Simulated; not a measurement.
# Ca2Ta3O: from a guess to a relaxed structure, part 2 of 3

Where does this trial cell of Ca2Ta3O go when cell and atoms are let free?

DFT PBE, scalar-relativistic, plane waves, PAW. The steps go on from the part before.

## (4) A loose first relaxation

input.yaml reads:

```yaml
crystal:
  lattice:
    - [4.38191989, 0.0, 0.0]
    - [-2.19095994, 3.79485394, 0.0]
    - [0.0, 0.0, 7.99640919]
  atoms:
    - { symbol: Ca, position: [0.0, 0.0, 0.2190493] }
    - { symbol: Ca, position: [0.0, 0.0, 0.7809507] }
    - { symbol: Ta, position: [0.5, 0.0, 0.5] }
    - { symbol: Ta, position: [0.0, 0.5, 0.5] }
    - { symbol: Ta, position: [0.5, 0.5, 0.5] }
    - { symbol: O, position: [0.0, 0.0, 0.5] }
basis:
  ecutwfc: 420
kpoints:
  mp_grid: { grid: [6, 6, 2] }
hamiltonian:
  xc: pbe
scf:
  occupations: { method: gaussian, width: 0.1 }
  lower_state_search: "off"
output:
  forces: true
  stress: true
  eigenvalues: true
relax:
  adjacent_minimum: "off"
  f_tol: 0.04
  max_steps: 70
  cell: { stress_tol: 0.4 }
```

Launch:

```bash
$ dft run input.yaml --threads 1 --pin off --max-ram 2560MiB --backend cpu --events-out ev --progress --plain --runs-dir out
```

Standard output:

```text
Warning: RAYON_NUM_THREADS=1 ignored (pool sized by the plan → 1); use --threads N
Engine: dft, x86_64-unknown-linux-gnu
Pseudopotentials: kind: paw
Pseudopotential: Ca, paw, valence charge 10, recommended cutoff 420 eV (normal), Ca.paw
Pseudopotential: Ta, paw, valence charge 13, recommended cutoff 420 eV (normal), Ta.paw
Pseudopotential: O, paw, valence charge 6, recommended cutoff 420 eV (normal), O.paw
Functional definition: PBE
  parameter kappa = 0.804
  parameter beta = 0.06672455060314922
  exchange = pbe_x(kappa = kappa, mu = beta*pi^2/3)
  correlation = pbe_c(beta = beta)
Crystal: 6 atoms, lattice volume = 132.970 Å³
Basis set: ecut = 420 eV, 2625 PW (Γ), exchange–correlation on 60×60×108 points (8 copies of the dense FFT grid, shifted against one another)
Bands: 39, of which v1, the nominal top of the filled ones, is band 33 counted from 1 (32 counted from 0)
Symmetry: 24 space group operations
Space group: P6/mmm (ITA 191), of the structure as read, at distance tolerance 5.1e-5 Å
k-points: 14 of 72
Non-local potential: Ca, projectors of the file, l = 0: 3, l = 1: 2, l = 2: 2
Non-local potential: Ta, projectors of the file, l = 0: 3, l = 1: 2, l = 2: 2, l = 3: 1
Non-local potential: O, projectors of the file, l = 0: 2, l = 1: 2, l = 2: 1
PAW form: soft (Blöchl's): semilocal exchange-correlation on the pseudo side does not see the compensation charge
PAW one-centre angular grid: Ca, 110 points (default); XC on 64 Gauss nodes
PAW one-centre angular grid: Ta, 590 points (default); XC on 64 Gauss nodes
PAW one-centre angular grid: O, 110 points (default); XC on 64 Gauss nodes
Initial density: superposition of atomic densities (neutral atoms: chi_scale 0, normalization atom), corrected by the library's trained network
Initial wavefunctions: pseudopotential atomic-orbital guess
Functional: x = pbe(κ = 0.804, μ = 0.2195149727645171), c = pbe(β = 0.06672455060314922)
SCF iter   1: F=—  HF=-33983.523084 eV  |F-HF|=—  |Δ(HF+E_count)|=         —  Δρ=1.46e-2  dr2=1.21e0  ethr=1.77e-3  ⟨swp⟩=10.1  Hψ=2748  notcnv=0
preconditioner: auto → Resta (q_TF=auto, 2.421 Å⁻¹)  ε∞=7.8  [insulator: Δε(μ)=0.198 eV  Ē_g=5.912 eV  σ=0.100 eV  W_gap=0.55  n_scr=36 (ndim 8)  ℏωp=15.4 eV  f_vac=0.002  D(μ)=1.24/eV (n_scr^D=2)  ε∞_Penn≈7.8]
SCF iter   2: F=—  HF=-33983.358940 eV  |F-HF|=—  |Δ(HF+E_count)|=   1.64e-1  Δρ=6.80e-3  dr2=1.60e-1  ethr=1.77e-3  ⟨swp⟩=2.2  Hψ=870  notcnv=0  defer=16
preconditioner: auto → Kerker (q_TF=auto, 2.421 Å⁻¹)  [metal: Δε(μ)=0.051 eV  Ē_g=5.692 eV  σ=0.100 eV  W_gap=0.27  n_scr=36 (ndim 8)  ℏωp=15.4 eV  f_vac=0.013 (ignored in choosing the arm: the first look at the density read no void)  D(μ)=1.85/eV (n_scr^D=4)]
SCF iter   3: F=—  HF=-33983.333469 eV  |F-HF|=—  |Δ(HF+E_count)|=   2.55e-2  Δρ=2.77e-3  dr2=3.63e-2  ethr=2.46e-4  ⟨swp⟩=1.9  Hψ=591  notcnv=0  defer=19
SCF iter   4: F=—  HF=-33983.326158 eV  |F-HF|=—  |Δ(HF+E_count)|=   7.31e-3  Δρ=1.07e-3  dr2=2.84e-3  ethr=5.59e-5  ⟨swp⟩=2.0  Hψ=685  notcnv=0  defer=19
SCF iter   5: F=—  HF=-33983.325858 eV  |F-HF|=—  |Δ(HF+E_count)|=   3.00e-4  Δρ=3.72e-4  dr2=3.87e-4  ethr=4.38e-6  ⟨swp⟩=2.6  Hψ=900  notcnv=0  defer=19
SCF iter   6: F=—  HF=-33983.325849 eV  |F-HF|=—  |Δ(HF+E_count)|=   9.18e-6  Δρ=1.33e-4  dr2=4.58e-5  ethr=5.96e-7  ⟨swp⟩=2.0  Hψ=641  notcnv=0  defer=19
SCF iter   7: F=—  HF=-33983.326073 eV  |F-HF|=—  |Δ(HF+E_count)|=   2.24e-4  Δρ=4.01e-5  dr2=5.26e-6  ethr=7.04e-8  ⟨swp⟩=2.1  Hψ=801  notcnv=0  defer=18
SCF iter   8: F=—  HF=-33983.326073 eV  |F-HF|=—  |Δ(HF+E_count)|=   2.26e-7  Δρ=8.74e-6  dr2=1.62e-7  ethr=8.09e-9  ⟨swp⟩=2.0  Hψ=606  notcnv=0  defer=18
SCF iter   9: F=-33983.326073 eV  HF=-33983.326073 eV  |F-HF|=2.13e-9  |Δ(HF+E_count)|=   3.63e-8  Δρ=2.49e-6  dr2=1.13e-8  ethr=1.54e-10  ⟨swp⟩=12.0  Hψ=2388  notcnv=0
SCF 1 converged in 9 iterations: F = -33983.326073 eV  dr2 = 1.13e-8
relax step   1: F+E_penalty+E_count = -33983.32607298 eV  Δ(F+E_penalty+E_count) = +0.000e0 eV  max|allowed force component| = 1.122e0 eV/Å  Δτ_max = 0.0000 Å  P = +55.119 GPa  Ω = 132.970 Å³  (9 SCF iters, dr2 threshold 1.00e-7 eV, accepted)
Crystal: 6 atoms, lattice volume = 147.567 Å³
Basis set: ecut = 420 eV, 2925 PW (Γ), exchange–correlation on 60×60×108 points (8 copies of the dense FFT grid, shifted against one another)
Initial density: handed on by an earlier stage of this run
Initial wavefunctions: those handed on with the density
iter 1 solved again at ethr=1.77e-3 eV; its pass at ethr=3.10e-3 eV (dr2=1.15e0 eV) is discarded
SCF iter   1: F=—  HF=-33988.335838 eV  |F-HF|=—  |Δ(HF+E_count)|=         —  Δρ=1.32e-2  dr2=1.15e0  ethr=1.77e-3  ⟨swp⟩=1.0  Hψ=3111  notcnv=0
preconditioner: auto → LDOS  [metal: Δε(μ)=0.013 eV  Ē_g=4.951 eV  σ=0.100 eV  W_gap=0.07  n_scr=36 (ndim 8)  ℏωp=14.7 eV  f_vac=0.135  D(μ)=2.82/eV (n_scr^D=22)  β→1.0]
SCF iter   2: F=—  HF=-33988.333079 eV  |F-HF|=—  |Δ(HF+E_count)|=   2.76e-3  Δρ=1.62e-2  dr2=9.26e-1  ethr=1.76e-3  ⟨swp⟩=4.7  Hψ=1380  notcnv=0  defer=2
SCF iter   3: F=—  HF=-33988.122955 eV  |F-HF|=—  |Δ(HF+E_count)|=   2.10e-1  Δρ=3.49e-3  dr2=2.80e-2  ethr=1.42e-3  ⟨swp⟩=3.0  Hψ=922  notcnv=0  defer=16
SCF iter   4: F=—  HF=-33988.119208 eV  |F-HF|=—  |Δ(HF+E_count)|=   3.75e-3  Δρ=8.07e-4  dr2=1.43e-3  ethr=4.30e-5  ⟨swp⟩=2.0  Hψ=717  notcnv=0  defer=17
SCF iter   5: F=—  HF=-33988.119296 eV  |F-HF|=—  |Δ(HF+E_count)|=   8.77e-5  Δρ=2.15e-4  dr2=1.27e-4  ethr=2.21e-6  ⟨swp⟩=2.0  Hψ=670  notcnv=0  defer=17
SCF iter   6: F=—  HF=-33988.119269 eV  |F-HF|=—  |Δ(HF+E_count)|=   2.67e-5  Δρ=6.52e-5  dr2=5.15e-6  ethr=1.95e-7  ⟨swp⟩=2.0  Hψ=793  notcnv=0  defer=17
SCF iter   7: F=-33988.119270 eV  HF=-33988.119270 eV  |F-HF|=6.32e-8  |Δ(HF+E_count)|=   1.04e-6  Δρ=1.58e-5  dr2=4.81e-7  ethr=9.23e-10  ⟨swp⟩=11.5  Hψ=2678  notcnv=0
SCF 2 converged in 7 iterations: F = -33988.119270 eV  dr2 = 4.81e-7
relax step   2: F+E_penalty+E_count = -33988.11927004 eV  Δ(F+E_penalty+E_count) = -4.793e0 eV  max|allowed force component| = 8.880e-2 eV/Å  Δτ_max = 0.0221 Å  P = +28.987 GPa  Ω = 147.567 Å³  energy of the carried Pulay correction = -1.151e-2 eV  (7 SCF iters, dr2 threshold 6.00e-7 eV, accepted)
Crystal: 6 atoms, lattice volume = 165.130 Å³
Basis set: ecut = 420 eV, 3171 PW (Γ), exchange–correlation on 60×60×108 points (8 copies of the dense FFT grid, shifted against one another)
iter 1 solved again at ethr=1.01e-3 eV; its pass at ethr=3.10e-3 eV (dr2=6.57e-1 eV) is discarded
SCF iter   1: F=—  HF=-33990.916940 eV  |F-HF|=—  |Δ(HF+E_count)|=         —  Δρ=1.31e-2  dr2=6.55e-1  ethr=1.01e-3  ⟨swp⟩=1.1  Hψ=3140  notcnv=0
preconditioner: auto → LDOS  [insulator: Δε(μ)=0.102 eV  Ē_g=4.635 eV  σ=0.100 eV  W_gap=0.51  n_scr=36 (ndim 8)  ℏωp=13.9 eV  f_vac=0.188  D(μ)=2.40/eV (n_scr^D=10)  ε∞_Penn≈9.9  β→1.0]
SCF iter   2: F=—  HF=-33990.846502 eV  |F-HF|=—  |Δ(HF+E_count)|=   7.04e-2  Δρ=1.38e-2  dr2=4.14e-1  ethr=1.01e-3  ⟨swp⟩=3.8  Hψ=1053  notcnv=0
SCF iter   3: F=—  HF=-33990.750483 eV  |F-HF|=—  |Δ(HF+E_count)|=   9.60e-2  Δρ=4.50e-3  dr2=3.29e-2  ethr=6.37e-4  ⟨swp⟩=2.9  Hψ=981  notcnv=0  defer=15
SCF iter   4: F=—  HF=-33990.744007 eV  |F-HF|=—  |Δ(HF+E_count)|=   6.48e-3  Δρ=6.25e-4  dr2=8.95e-4  ethr=5.06e-5  ⟨swp⟩=2.0  Hψ=716  notcnv=0  defer=14
SCF iter   5: F=—  HF=-33990.743999 eV  |F-HF|=—  |Δ(HF+E_count)|=   7.11e-6  Δρ=1.61e-4  dr2=5.54e-5  ethr=1.38e-6  ⟨swp⟩=2.0  Hψ=741  notcnv=0  defer=14
SCF iter   6: F=—  HF=-33990.744328 eV  |F-HF|=—  |Δ(HF+E_count)|=   3.29e-4  Δρ=4.03e-5  dr2=1.97e-6  ethr=8.52e-8  ⟨swp⟩=2.0  Hψ=799  notcnv=0  defer=14
SCF iter   7: F=—  HF=-33990.744329 eV  |F-HF|=—  |Δ(HF+E_count)|=   1.00e-6  Δρ=1.54e-5  dr2=9.32e-7  ethr=9.23e-10  ⟨swp⟩=11.6  Hψ=2524  notcnv=0
SCF iter   8: F=-33990.744329 eV  HF=-33990.744329 eV  |F-HF|=1.97e-8  |Δ(HF+E_count)|=   4.09e-8  Δρ=4.28e-6  dr2=2.30e-8  ethr=9.23e-10  ⟨swp⟩=4.4  Hψ=1725  notcnv=0
SCF 3 converged in 8 iterations: F = -33990.744329 eV  dr2 = 2.30e-8
relax step   3: F+E_penalty+E_count = -33990.74432935 eV  Δ(F+E_penalty+E_count) = -2.625e0 eV  max|allowed force component| = 1.574e-1 eV/Å  Δτ_max = 0.0571 Å  P = +13.258 GPa  Ω = 165.130 Å³  energy of the carried Pulay correction = -2.387e-2 eV  (8 SCF iters, dr2 threshold 6.00e-7 eV, accepted)
[... from here on, the SCF cycles and remarks between the steps are left out ...]
relax step   4: F+E_penalty+E_count = -33991.89237014 eV  Δ(F+E_penalty+E_count) = -1.148e0 eV  max|allowed force component| = 1.198e-1 eV/Å  Δτ_max = 0.1428 Å  P = +4.126 GPa  Ω = 187.792 Å³  energy of the carried Pulay correction = -3.785e-2 eV  (10 SCF iters, dr2 threshold 6.00e-7 eV, accepted)
relax step   5: F+E_penalty+E_count = -33992.03040739 eV  Δ(F+E_penalty+E_count) = -1.380e-1 eV  max|allowed force component| = 8.866e-1 eV/Å  Δτ_max = 0.1177 Å  P = +2.766 GPa  Ω = 195.818 Å³  energy of the carried Pulay correction = -4.235e-2 eV  (8 SCF iters, dr2 threshold 6.00e-7 eV, accepted)
relax step   6: F+E_penalty+E_count = -33992.11825934 eV  Δ(F+E_penalty+E_count) = -8.785e-2 eV  max|allowed force component| = 1.225e-1 eV/Å  Δτ_max = 0.1109 Å  P = -0.022 GPa  Ω = 195.672 Å³  energy of the carried Pulay correction = -4.227e-2 eV  (8 SCF iters, dr2 threshold 6.00e-7 eV, accepted)
relax step   7: F+E_penalty+E_count = -33992.12097708 eV  Δ(F+E_penalty+E_count) = -2.718e-3 eV  max|allowed force component| = 2.389e-3 eV/Å  Δτ_max = 0.0312 Å  P = -0.014 GPa  Ω = 197.959 Å³  energy of the carried Pulay correction = -4.351e-2 eV  (7 SCF iters, dr2 threshold 6.00e-7 eV, accepted)
relax step   8: F+E_penalty+E_count = -33992.39007300 eV  Δ(F+E_penalty+E_count) = -2.691e-1 eV  max|allowed force component| = 3.045e-3 eV/Å  Δτ_max = 0.0000 Å  P = +1.358 GPa  Ω = 197.959 Å³  stress off target by 1.58e0 GPa  SCF on the basis re-selected at this cell (its energy is not comparable with the rows above)  (8 SCF iters)
relax step   9: F+E_penalty+E_count = -33992.42954739 eV  Δ(F+E_penalty+E_count) = -3.947e-2 eV  max|allowed force component| = 4.340e-3 eV/Å  Δτ_max = 0.0907 Å  P = +0.501 GPa  Ω = 209.513 Å³  energy of the carried Pulay correction = -7.379e-3 eV  (8 SCF iters, dr2 threshold 6.00e-7 eV, accepted)
relax step  10: F+E_penalty+E_count = -33992.42483512 eV  Δ(F+E_penalty+E_count) = +4.712e-3 eV  max|allowed force component| = 1.105e-3 eV/Å  Δτ_max = 0.0860 Å  P = -0.036 GPa  Ω = 220.725 Å³  energy of the carried Pulay correction = -1.769e-2 eV  (8 SCF iters, dr2 threshold 6.00e-7 eV, accepted)
relax step  11: F+E_penalty+E_count = -33992.43029313 eV  Δ(F+E_penalty+E_count) = -5.458e-3 eV  max|allowed force component| = 8.196e-3 eV/Å  Δτ_max = 0.0293 Å  P = +0.014 GPa  Ω = 217.257 Å³  energy of the carried Pulay correction = -1.408e-2 eV  (9 SCF iters, accepted)
Basis set: ecut = 420 eV, 4237 PW (Γ), exchange–correlation on 72×72×128 points (8 copies of the dense FFT grid, shifted against one another)
iter 1 solved again at ethr=4.34e-7 eV; its pass at ethr=3.10e-3 eV (dr2=2.82e-4 eV) is discarded
SCF iter   1: F=—  HF=-33992.442549 eV  |F-HF|=—  |Δ(HF+E_count)|=         —  Δρ=5.46e-4  dr2=3.07e-4  ethr=4.34e-7  ⟨swp⟩=4.2  Hψ=4086  notcnv=0
preconditioner: auto → LDOS  [metal: Δε(μ)=0.030 eV  Ē_g=3.872 eV  σ=0.100 eV  W_gap=0.16  n_scr=36 (ndim 8)  ℏωp=12.1 eV  f_vac=0.314  D(μ)=3.17/eV (n_scr^D=22)  β→1.0]
SCF iter   2: F=—  HF=-33992.449185 eV  |F-HF|=—  |Δ(HF+E_count)|=   6.64e-3  Δρ=3.02e-4  dr2=5.67e-4  ethr=4.34e-7  ⟨swp⟩=2.4  Hψ=735  notcnv=0
SCF iter   3: F=—  HF=-33992.449043 eV  |F-HF|=—  |Δ(HF+E_count)|=   1.43e-4  Δρ=7.18e-5  dr2=3.42e-5  ethr=4.34e-7  ⟨swp⟩=2.0  Hψ=718  notcnv=0
SCF iter   4: F=—  HF=-33992.449322 eV  |F-HF|=—  |Δ(HF+E_count)|=   2.80e-4  Δρ=6.39e-5  dr2=1.22e-5  ethr=5.26e-8  ⟨swp⟩=2.0  Hψ=798  notcnv=0
SCF iter   5: F=—  HF=-33992.449318 eV  |F-HF|=—  |Δ(HF+E_count)|=   4.27e-6  Δρ=8.22e-6  dr2=2.87e-7  ethr=1.87e-8  ⟨swp⟩=2.0  Hψ=712  notcnv=0
SCF iter   6: F=—  HF=-33992.449584 eV  |F-HF|=—  |Δ(HF+E_count)|=   2.66e-4  Δρ=2.42e-6  dr2=2.09e-8  ethr=4.42e-10  ⟨swp⟩=2.1  Hψ=812  notcnv=0
SCF iter   7: F=—  HF=-33992.449584 eV  |F-HF|=—  |Δ(HF+E_count)|=   4.47e-9  Δρ=7.49e-7  dr2=7.94e-9  ethr=5.91e-12  ⟨swp⟩=8.5  Hψ=2298  notcnv=0
SCF iter   8: F=-33992.449584 eV  HF=-33992.449584 eV  |F-HF|=1.46e-11  |Δ(HF+E_count)|=  6.69e-10  Δρ=3.05e-7  dr2=4.67e-10  ethr=5.91e-12  ⟨swp⟩=4.9  Hψ=1811  notcnv=0
SCF 12 converged in 8 iterations: F = -33992.449584 eV  dr2 = 4.67e-10
relax step  12: F+E_penalty+E_count = -33992.44958403 eV  Δ(F+E_penalty+E_count) = -1.929e-2 eV  max|allowed force component| = 8.589e-3 eV/Å  Δτ_max = 0.0000 Å  P = +0.051 GPa  Ω = 217.257 Å³  stress off target by 7.95e-2 GPa  SCF on the basis re-selected at this cell (its energy is not comparable with the rows above)  (8 SCF iters)
basis re-selected at this cell: Δ(F+E_penalty+E_count) = -1.929e-2 eV, ΔP = +0.037 GPa vs the last step (what re-selecting the basis moved, of the pressure what is left beyond the Pulay correction that the steps carried, after the strain that the cell walked since its last selection, with what the two solves' SCF thresholds leave and, on support functions, any second-order correction that the steps lacked; it is no measure of the basis error at this ecutwfc). The dense FFT grid was sized anew with the basis: this SCF ran on 36×36×64 points, the steps before it on 36×36×60, so part of this shift can come from that change (see relax.cell in the input reference). This SCF's stress stands 7.95e-2 GPa from its target on what of the cell is left free (relax.cell.stress_tol is 4.00e-1 GPa) and its largest allowed force component is 8.59e-3 eV/Å (relax.f_tol is 4.00e-2 eV/Å): within both
SCF converged after 8 iterations
Free energy (F): -33992.449584 eV
Harris-Foulkes:  -33992.449584 eV  (|F-HF|=1.46e-11)
Internal energy: -33992.433614 eV  (E = F + TS)
E sigma→0 (E₀):  -33992.441599 eV
Entropy (-TS):   -0.015970 eV (-2.662 meV/atom)
Fermi energy:    5.980675 eV
--- Per-component energies (eV) ---
  E_band       = -1169.131059
  E_kinetic    = 1827.112411
  E_local      = -11355.552056  (includes V_loc(G=0)·N_el)
  E_nonlocal   = 224.760640
  E_hartree    = 4840.174091
  E_xc         = -998.713743
  E_vxc        = -1042.263065  (∫ρ·V_xc dr)
  E_paw        = -27064.845963  (= ΣΔE_a)
  E_vpaw       = -503.541617  (= ΣTr[D̂ρ^β])
  E_aug_tail   = 0.002776  (compensation charges beyond the density's cutoff)
  E_ewald      = -1465.371769
  E_smearing   = -0.015970  (= −TS)
  E_closure    = -0.000000  (closes the sum)
  Σ components = -33992.449584   (vs F -33992.449584, Δ=0.00e0)
--- Forces (eV/Å), atoms counted from 1 ---
  atom   1  Ca     0.00000000    -0.00000000     0.00858887
  atom   2  Ca     0.00000000    -0.00000000    -0.00858887
  atom   3  Ta     0.00000000    -0.00000000     0.00000000
  atom   4  Ta     0.00000000     0.00000000     0.00000000
  atom   5  Ta    -0.00000000    -0.00000000     0.00000000
  atom   6  O      0.00000000     0.00000000     0.00000000
  max |Σ_I F_I| component: 8.63e-27 eV/Å
--- Stress (GPa, compression-positive) ---
        0.036535       0.000000       0.000000
        0.000000       0.036535       0.000000
        0.000000       0.000000       0.079489
  P = ⅓ Tr σ = 0.0509 GPa (0.509 kbar)
--- Band table (eV; the first three rows and the last of 14) ---
  k-point 0: bands = ["-61.7891", "-61.5636", "-61.5636", "-35.4124", "-35.4102", "-29.5718", "-28.8731", "-28.8731", "-28.3336", "-28.0207", "-28.0207", "-27.7418", "-27.3102", "-27.3102", "-16.8653", "-16.5168", "-16.4371", "-16.4371", "-16.4364", "-16.4364", "-13.0075", "0.1759", "0.7007", "0.7007", "1.0739", "3.0008", "3.0008", "3.1357", "3.2805", "4.6186", "4.6186", "4.8591", "5.1233", "5.9727", "6.9086", "6.9086", "8.4642", "8.4642", "9.3407"]
  k-point 1: bands = ["-61.7891", "-61.5636", "-61.5636", "-35.4123", "-35.4103", "-29.5718", "-28.8731", "-28.8731", "-28.3336", "-28.0207", "-28.0207", "-27.7419", "-27.3102", "-27.3102", "-16.8627", "-16.5200", "-16.4368", "-16.4368", "-16.4367", "-16.4367", "-13.0065", "0.1789", "0.7008", "0.7008", "1.0508", "3.0009", "3.0009", "3.2408", "3.2802", "4.3337", "4.6178", "4.6178", "5.3389", "6.6409", "6.9286", "6.9286", "8.3870", "8.3870", "8.7047"]
  k-point 2: bands = ["-61.7760", "-61.5771", "-61.5635", "-35.4124", "-35.4102", "-29.4682", "-28.8555", "-28.7979", "-28.3157", "-28.0399", "-28.0209", "-27.8025", "-27.4660", "-27.3386", "-16.8590", "-16.5173", "-16.4388", "-16.4376", "-16.4366", "-16.4364", "-12.9770", "0.0146", "0.5131", "0.8032", "1.0170", "3.1918", "3.4403", "3.5142", "3.5690", "4.7556", "4.8042", "4.9762", "5.5440", "6.1099", "6.5472", "6.9969", "8.2572", "8.4190", "8.8767"]
  k-point 13: bands = ["-61.6772", "-61.6772", "-61.5634", "-35.4125", "-35.4101", "-28.7664", "-28.7664", "-28.6501", "-28.1798", "-28.1798", "-28.0605", "-28.0605", "-28.0218", "-27.5923", "-16.8348", "-16.5221", "-16.4419", "-16.4419", "-16.4371", "-16.4371", "-12.8667", "-0.4994", "-0.4994", "0.8250", "3.7057", "3.7057", "4.6202", "4.6202", "4.6662", "5.3242", "5.5122", "5.5122", "5.9520", "6.3827", "6.3827", "6.9937", "7.3911", "7.3911", "7.7208"]
--- Relaxed structure (10 steps of the walk, 10 accepted, 2 SCFs on fresh bases) ---
  F+E_penalty+E_count = -33992.44958403 eV   max|allowed force component| = 8.589e-3 eV/Å   (the final SCF, on the basis selected at the relaxed cell)
  cell:  # Å, volume = 217.2575 Å³
    - [5.22229082169451, -3.4403766509093265e-9, 0.0]
    - [-2.611145407867802, 4.5226365192579445, 0.0]
    - [0.0, 0.0, 9.1986052222707]
  atoms:
    - { symbol: Ca, position: [7.495483440190213e-35, 8.955233439788291e-35, 0.2644760327925545] }
    - { symbol: Ca, position: [2.426675554194617e-35, -1.271971355494465e-34, 0.7355239672074457] }
    - { symbol: Ta, position: [0.5, -5.169878828456423e-26, 0.5] }
    - { symbol: Ta, position: [2.7755575615628914e-17, 0.5, 0.5] }
    - { symbol: Ta, position: [0.5, 0.49999999999999994, 0.5] }
    - { symbol: O, position: [-3.2050832594224973e-34, -1.3915800594997584e-34, 0.5] }
```

Wall time 40 s (1 thread of Intel Xeon 6975P-C (Granite Rapids), shared host); peak memory 0.53 GiB.

The steps of the relaxation:

| step | E - E(step 1) (eV/cell) | largest force component (eV/Å) | pressure (GPa) | volume (Å³) |
| --- | --- | --- | --- | --- |
| 1 | 0.0000 | 1.1225 | 55.12 | 132.97 |
| 2 | -4.7932 | 0.0888 | 28.99 | 147.57 |
| 3 | -7.4183 | 0.1574 | 13.26 | 165.13 |
| 4 | -8.5663 | 0.1198 | 4.13 | 187.79 |
| 5 | -8.7043 | 0.8866 | 2.77 | 195.82 |
| 6 | -8.7922 | 0.1225 | -0.02 | 195.67 |
| 7 | -8.7949 | 0.0024 | -0.01 | 197.96 |
| 8 | -9.0640 | 0.0030 | 1.36 | 197.96 |
| 9 | -9.1035 | 0.0043 | 0.50 | 209.51 |
| 10 | -9.0988 | 0.0011 | -0.04 | 220.73 |
| 11 | -9.1042 | 0.0082 | 0.01 | 217.26 |
| 12 | -9.1235 | 0.0086 | 0.05 | 217.26 |

Step 1 is the start. Steps 8, 12 each repeat the geometry before them on a plane-wave basis chosen anew, so the energy can jump there without any move. The walk judges its steps with a correction for the finite basis (Pulay term) that this column leaves out, so accepted steps can climb here and lower ones be refused.

|  | before | after | change |
| --- | --- | --- | --- |
| a (Å) | 4.382 | 5.222 | +19.2 % |
| b (Å) | 4.382 | 5.222 | +19.2 % |
| c (Å) | 7.996 | 9.199 | +15.0 % |
| volume (Å³/atom) | 22.16 | 36.21 | +63.4 % |
| shortest distance (Å) | 2.191 | 2.166 | -1.1 % |
| space group (0.01 Å) | P6/mmm | P6/mmm | same |

The run keeps the 24 symmetry operations of the start, so it could not have lowered the symmetry.

## (5) Spin check on a coarse mesh

input.yaml reads:

```yaml
crystal:
  lattice:
    - [5.2222908217, 0.0, 0.0]
    - [-2.6111454108, 4.5226365175, 0.0]
    - [0.0, 0.0, 9.1986052223]
  atoms:
    - { symbol: Ca, position: [0.0, 0.0, 0.2644760328] }
    - { symbol: Ca, position: [0.0, 0.0, 0.7355239672] }
    - { symbol: Ta, position: [0.5, 0.0, 0.5], spin: 1.0 }
    - { symbol: Ta, position: [0.0, 0.5, 0.5], spin: 1.0 }
    - { symbol: Ta, position: [0.5, 0.5, 0.5], spin: 1.0 }
    - { symbol: O, position: [0.0, 0.0, 0.5] }
basis:
  ecutwfc: 420
kpoints:
  mp_grid: { grid: [6, 6, 2] }
hamiltonian:
  xc: pbe
scf:
  occupations: { method: gaussian, width: 0.1 }
  lower_state_search: "off"
output:
  forces: true
  stress: true
  eigenvalues: true
  populations: true
magnetization:
  spin_polarized: true
```

Launch:

```bash
$ dft run input.yaml --threads 1 --pin off --max-ram 2560MiB --backend cpu --events-out ev --progress --plain --runs-dir out
```

Standard output (excerpt; [...] marks lines left out):

```text
[...]
SCF converged after 20 iterations
Magnetization: -0.0000 μB (32.5000 up, 32.5000 down)
Absolute magnetization: 0.0001 μB (∫|ρ↑−ρ↓|, with the PAW one-centre terms)
Spin contamination: 0.0000 ħ² per cell (⟨S²⟩ above its minimum at these occupations)
[...]
        0.000000       0.036512      -0.000000
       -0.000000      -0.000000       0.079524
  P = ⅓ Tr σ = 0.0508 GPa (0.508 kbar)
--- Band table (eV; the first three rows and the last of 28) ---
[...]
--- Löwdin populations: 6 sites ---
  site symbol       q [e]    m [muB]
     0     Ca      8.8336    -0.0000
     1     Ca      8.8336    -0.0000
     2     Ta     13.1339     0.0000
     3     Ta     13.1339     0.0000
     4     Ta     13.1339     0.0000
     5      O      6.8992    -0.0000
  spilling = 0.015873 (of n_electrons = 65.000000)
```

Wall time 19 s (1 thread of Intel Xeon 6975P-C (Granite Rapids), shared host); peak memory 0.61 GiB.

Site by site:

```tsv
atom	Löwdin electrons
Ca1	8.83
Ca2	8.83
Ta3	13.13
Ta4	13.13
Ta5	13.13
O6	6.90
```

The Löwdin counts miss 1.03 of the 65 electrons, which the atomic orbitals do not span, so they are no charges.

The same cell is solved with trial moments on Ta. The largest site moment that stays is 0.00 μB and the cell's total 0.00 μB. The workflow keeps spin only above 0.25 μB on a site, so the next run goes without spin.

(Part 2 of 3 ends here.)
